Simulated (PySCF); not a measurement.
# C2H6GeSi: the cost of one run

Computed with PySCF 2.14.0, with density-fitted response routines of our own, on a single molecule in the gas phase. Atoms count from 0, in the outputs and in this text.

### Step 1. Starting geometry

10 atoms, charge 0, multiplicity 1; geometry from: GFN2-xTB. The atoms were then displaced at random by about 0.01 Å, so the start is not that level's minimum.

Bonds of the start (Å): C0–C1 1.23, C1–Ge2 1.91, Ge2–Si3 2.29, C0–H4 1.02, Ge2–H5 1.51, Ge2–H6 1.53, Si3–H7 1.47, Si3–H8 1.49, Si3–H9 1.47.

### Step 2. Geometry optimisation at PBE0-D3(BJ)/def2-SVP

Job settings and geometry (Å):

```
{"job": {"xc": "PBE0", "basis": "def2-SVP", "d3": "d3bj", "grid": 1, "shake": 0.01, "kind": "geom"}, "charge": 0, "multiplicity": 1}
C      2.054560    -1.824450     0.662200
C      1.464140    -0.821620     0.248950
Ge     0.488490     0.694980    -0.390880
Si    -1.767270     0.503390    -0.068720
H      2.536320    -2.660060     1.000690
H      0.970230     0.841050    -1.815810
H      1.187250     1.860290     0.309560
H     -2.267490    -0.739780    -0.663940
H     -2.116210     0.504900     1.382680
H     -2.499610     1.620370    -0.685790
```

The run is started by

```
$ OMP_NUM_THREADS=1 python probes_run.py task.json out
```

This one command runs all jobs of the session in turn.

**Question.** How long does this first job take on 1 thread of Arm Neoverse N1, shared host?

About 52 s.
